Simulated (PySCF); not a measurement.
# C2H7NO2Si: runs on many settings, part 2 of 2

PySCF 2.14.0. Atoms count from 0.

### 4 TDDFT and polarisability: PBE0/3-21G

Job settings and geometry (Å):

```
{"job": {"kind": "uv", "xc": "PBE0", "basis": "3-21G", "nstates": 6, "ntriplets": 2, "tda": true, "grid": 0, "scf": {"max_cycle": 80}}, "charge": 0, "multiplicity": 1}
C     -2.068972     0.045011     1.693638
O     -1.090589     0.361511     0.752313
Si     0.294455    -0.440789     0.487730
N      0.911853     0.567653    -0.797154
C      2.096604     0.227731    -1.318109
O      2.726994    -0.726406    -0.934862
H     -2.474222    -0.951952     1.510485
H     -1.656240     0.068919     2.704032
H     -2.869355     0.780769     1.612350
H      1.185050    -0.397172     1.643364
H      0.059909    -1.797805     0.003688
H      0.425590     1.374464    -1.153001
H      2.454534     0.888553    -2.129528
```

With the program's defaults for keys left out, this is: TDA PBE0/3-21G, vertical, gas phase, core orbitals frozen in the response.

Log:

```text
final grid: 11376 points
cycle   1  E = -571.3858716041  dE =  7.297e-01  |g| = 9.523e-01  |ddm| = 3.402e+00
cycle   2  E = -570.8752061046  dE =  5.107e-01  |g| = 1.868e+00  |ddm| = 2.922e+00
cycle   3  E = -571.5498859409  dE = -6.747e-01  |g| = 2.774e-01  |ddm| = 2.174e+00
cycle   4  E = -571.5644391026  dE = -1.455e-02  |g| = 8.529e-02  |ddm| = 3.278e-01
cycle   5  E = -571.5658057094  dE = -1.367e-03  |g| = 1.446e-02  |ddm| = 8.540e-02
cycle   6  E = -571.5658475744  dE = -4.186e-05  |g| = 4.771e-03  |ddm| = 1.573e-02
cycle   7  E = -571.5658515080  dE = -3.934e-06  |g| = 1.561e-03  |ddm| = 4.780e-03
cycle   8  E = -571.5658520733  dE = -5.653e-07  |g| = 2.266e-04  |ddm| = 1.983e-03
cycle   9  E = -571.5658520864  dE = -1.308e-08  |g| = 5.038e-05  |ddm| = 3.759e-04
cycle  10  E = -571.5658520872  dE = -8.284e-10  |g| = 1.151e-05  |ddm| = 9.542e-05
converged SCF energy = -571.5658520872

Static polarisability (au): isotropic 47.519, principal 34.654 46.537 61.366

Singlet excitations
state   eV       nm        f      main configurations
  1   5.9122    209.7   0.00153   H->L 0.98
  2   7.2348    171.4   0.02576   H->L+1 0.82, H-1->L 0.16
  3   7.2953    170.0   0.00006   H-1->L+1 0.93
  4   7.3259    169.2   0.00000   H-2->L+1 0.94
  5   7.9131    156.7   0.00171   H-2->L 0.89
  6   8.3679    148.2   0.31222   H-3->L+1 0.36, H-1->L 0.32, H-2->L 0.09

Triplet excitations (Tamm-Dancoff, eV): 5.2955 5.4913
```

Wall time 3.1 s (1 thread of Intel Xeon Platinum 8488C, shared host).

A normal end doesn't make this result sound: grid level 0 is too coarse. Its HOMO lies at -7.20 eV, against -7.78 eV in step 3 (PBE0/def2-SVPD), a different level, so the two don't compare directly.

### 5 Shielding tensors: WP04/IGLO-II

Settings changed since step 4:

```diff
@@ -1,2 +1,2 @@
-{"job": {"kind": "uv", "xc": "PBE0", "basis": "3-21G", "nstates": 6, "ntriplets": 2, "tda": true, "grid": 0, "scf": {"max_cycle": 80}}, "charge": 0, "multiplicity": 1}
+{"job": {"kind": "nmr", "xc": "WP04", "basis": "IGLO-II", "pop": false}, "charge": 0, "multiplicity": 1}
 C     -2.068972     0.045011     1.693638
```

Level: GIAO WP04/IGLO-II NMR shielding, non-relativistic, gas phase.

Log:

```text
coarse grid: 11376 points
cycle   1  E = -584.2401389837  dE =  9.471e-01  |g| = 1.492e+00  |ddm| = 2.770e+00
cycle   2  E = -582.5995850204  dE =  1.641e+00  |g| = 3.105e+00  |ddm| = 3.608e+00
cycle   3  E = -584.5416639667  dE = -1.942e+00  |g| = 6.096e-01  |ddm| = 3.200e+00
cycle   4  E = -584.6031758077  dE = -6.151e-02  |g| = 2.974e-01  |ddm| = 4.918e-01
cycle   5  E = -584.6188656864  dE = -1.569e-02  |g| = 5.054e-02  |ddm| = 1.627e-01
cycle   6  E = -584.6192792929  dE = -4.136e-04  |g| = 2.167e-02  |ddm| = 3.662e-02
cycle   7  E = -584.6193667049  dE = -8.741e-05  |g| = 5.386e-03  |ddm| = 1.394e-02
cycle   8  E = -584.6193718230  dE = -5.118e-06  |g| = 1.821e-03  |ddm| = 3.540e-03
final grid: 105360 points
cycle   9  E = -584.6356272069  dE = -6.425e-05  |g| = 1.072e-02  |ddm| = 1.966e-02
cycle  10  E = -584.6355591841  dE =  6.802e-05  |g| = 2.185e-02  |ddm| = 1.552e-02
cycle  11  E = -584.6356450260  dE = -8.584e-05  |g| = 3.540e-03  |ddm| = 1.252e-02
cycle  12  E = -584.6356474723  dE = -2.446e-06  |g| = 5.249e-04  |ddm| = 2.136e-03
cycle  13  E = -584.6356475057  dE = -3.344e-08  |g| = 3.153e-04  |ddm| = 4.115e-04
cycle  14  E = -584.6356475230  dE = -1.726e-08  |g| = 3.677e-05  |ddm| = 1.918e-04
cycle  15  E = -584.6356475233  dE = -2.717e-10  |g| = 1.155e-05  |ddm| = 3.406e-05
converged SCF energy = -584.6356475233

GIAO shielding tensors (ppm)
atom      isotropic    diamagn.    paramagn.     s11        s22        s33       span
  0 C      125.189     240.056    -114.867     99.137    101.169    175.259     76.122
  1 O      321.710     403.037     -81.327    292.246    326.716    346.169     53.923
  2 Si     384.129     887.032    -502.903    354.355    381.628    416.404     62.049
  3 N      129.019     328.449    -199.431     21.573    142.830    222.654    201.081
  4 C       14.053     245.196    -231.144    -75.490     26.667     90.981    166.471
  5 O      -88.963     405.964    -494.926   -353.614   -213.665    300.390    654.003
  6 H       28.945      29.136      -0.191     25.269     26.820     34.746      9.476
  7 H       28.943      28.751       0.192     25.267     26.817     34.745      9.478
  8 H       28.818      28.657       0.162     24.973     26.924     34.557      9.584
  9 H       27.512      32.316      -4.804     24.483     26.207     31.846      7.363
 10 H       27.513      32.783      -5.270     24.485     26.206     31.848      7.362
 11 H       27.932      34.020      -6.088     24.276     28.427     31.094      6.818
 12 H       24.497      26.078      -1.580     21.361     24.075     28.056      6.695
```

Wall time 19 s (1 thread of Intel Xeon Platinum 8488C, shared host); peak memory 0.79 GiB.

The references, computed at this level on geometries of the same kind, shield at (ppm): ¹H TMS 32.51, ¹³C TMS 178.8, ²⁹Si TMS 337.7, ¹⁵N NH3 251.5, ¹⁷O H2O 322.3. Their shielding less the atom's gives the shift. The references are single molecules in the gas phase, so shifts against H2O, NH3, PH3, H3PO4 or CFCl3 are not on the usual liquid scales and can be off by tens of ppm. Atoms listed in one row are averaged.

```csv
atoms,environment,σ (ppm),δ (ppm)
C4,amide carbonyl carbon,14.1,164.7
C0,methyl carbon bonded to O,125.2,53.6
H12,hydrogen on an amide carbonyl carbon,24.50,8.01
"H9, H10","hydrogen on a silicon bonded to N, O",27.51,5.00
H11,hydrogen on an amide-type nitrogen,27.93,4.58
"H6, H7, H8",hydrogen on a methyl carbon bonded to O,28.90,3.61
O5,amide-type carbonyl oxygen,-89.0,411.2
O1,"oxygen bonded to C, Si",321.7,0.6
Si2,"silicon bonded to N, O, 2 H",384.1,-46.4
N3,amide-type nitrogen,129.0,122.5
```

### 6 Ultraviolet spectrum: PBE0/def2-SVPD in benzene

Settings changed since step 5:

```diff
@@ -1,2 +1,2 @@
-{"job": {"kind": "nmr", "xc": "WP04", "basis": "IGLO-II", "pop": false}, "charge": 0, "multiplicity": 1}
+{"job": {"kind": "uv", "xc": "PBE0", "basis": "def2-SVPD", "solvent": "benzene", "nstates": 3, "ntriplets": 2, "tda": true, "scf": {"aux": "def2-universal-jkfit"}}, "charge": 0, "multiplicity": 1}
 C     -2.068972     0.045011     1.693638
```

Level: TDA PBE0/def2-SVPD, vertical, IEF-PCM benzene (non-equilibrium linear response), core orbitals frozen in the response.

Log:

```text
final grid: 105360 points
cycle   1  E = -574.2874921006  dE =  8.778e-01  |g| = 9.346e-01  |ddm| = 4.759e+00
cycle   2  E = -573.8369885861  dE =  4.505e-01  |g| = 1.768e+00  |ddm| = 2.660e+00
cycle   3  E = -574.4491744455  dE = -6.122e-01  |g| = 2.124e-01  |ddm| = 1.867e+00
cycle   4  E = -574.4566576166  dE = -7.483e-03  |g| = 9.653e-02  |ddm| = 2.406e-01
cycle   5  E = -574.4584830757  dE = -1.825e-03  |g| = 1.380e-02  |ddm| = 9.064e-02
cycle   6  E = -574.4585173401  dE = -3.426e-05  |g| = 5.909e-03  |ddm| = 1.775e-02
cycle   7  E = -574.4585239002  dE = -6.560e-06  |g| = 1.217e-03  |ddm| = 6.484e-03
cycle   8  E = -574.4585242246  dE = -3.244e-07  |g| = 3.820e-04  |ddm| = 1.875e-03
cycle   9  E = -574.4585242583  dE = -3.371e-08  |g| = 4.479e-05  |ddm| = 6.505e-04
cycle  10  E = -574.4585242589  dE = -6.310e-10  |g| = 1.574e-05  |ddm| = 1.331e-04
converged SCF energy = -574.4585242589

Static polarisability (au): isotropic 71.866, principal 57.895 69.883 87.819

Singlet excitations
state   eV       nm        f      main configurations
  1   5.8067    213.5   0.00099   H->L 0.98
  2   7.1042    174.5   0.00952   H->L+1 0.47, H-1->L 0.31, H->L+2 0.15
  3   7.2261    171.6   0.00790   H-1->L+1 0.45, H-2->L+1 0.43, H-1->L+2 0.08

Triplet excitations (Tamm-Dancoff, eV): 5.2704 5.5358
```

Wall time 19 s (1 thread of Intel Xeon Platinum 8488C, shared host); peak memory 0.85 GiB.

This run: HOMO -7.86 eV, LUMO 0.23 eV; lowest singlet 5.81 eV.

### 7 Run by run: electronic excitations

Excitations and ground-state properties, with basis size and wall time:

```csv
run,lowest singlet (eV),brightest (eV),f,gap (eV),α (Å³),μ (D),functions,time
PBE0/def2-SVPD,5.72,7.72,0.137,8.02,9.54,3.56,186,23 s
PBE0/def2-SVPD in benzene,5.81,7.10,0.010,8.09,10.65,4.01,186,19 s
```

### 8 What came out

The summary covers parts 1 to 2.

| quantity | value |
| --- | --- |
| largest coupling of the table (PBE0/pcSseg-0) | ¹J(Si,H) Si2–H9, -310.9 Hz (mean over like pairs) |
| lowest singlet (PBE0/def2-SVPD) | 5.72 eV (217 nm), f = 0.001 |
| brightest single state of those computed | state 8, 7.72 eV, f = 0.137 |
| ¹³C shifts against TMS (WP04/IGLO-II) | 164.7, 53.6 ppm |
| ¹H shifts against TMS (WP04/IGLO-II, means over atoms taken as alike) | 8.01, 5.00, 4.58, 3.61 ppm |
| ¹⁷O shifts against H2O (WP04/IGLO-II) | 411.2, 0.6 ppm |
| ²⁹Si shifts against TMS (WP04/IGLO-II) | -46.4 ppm |
| ¹⁵N shifts against NH3 (WP04/IGLO-II) | 122.5 ppm |
| range of the lowest singlet | 5.72 to 5.81 eV |
| property runs in this session | 5, of which 0 failed and 1 gave unsound results |

In words: Single values in the summary come from the first sound run of each kind (PBE0/pcSseg-0; PBE0/def2-SVPD; WP04/IGLO-II), which need not be the best level. In the run at PBE0/pcSseg-0, the largest coupling of the table is Si2–H9 (mean over like pairs), -310.9 Hz, of which the Fermi-contact term gives -312.2 Hz. Couplings across rotatable bonds belong to this one conformer; where others are populated, the observed values are averages. The lowest singlet, at 5.72 eV, is HOMO→LUMO 0.98 and is dark; of the 12 states computed, the strongest absorption comes from state 8 at 7.72 eV. At WP04/IGLO-II: The widest tensor belongs to O5: span 654 ppm, with a paramagnetic part of -495 ppm. The lowest singlet runs from 5.72 eV (PBE0/def2-SVPD) to 5.81 eV (PBE0/def2-SVPD in benzene), while the orbital gap spans 8.02 to 8.09 eV. Some runs use the Tamm-Dancoff approximation and others full TDDFT, which shifts states apart from functional and basis. The lowest state need not be the same one in every run. The runs solved for a few states only, so the brightest column depends on that window. Couplings from bases without tight functions are rough.
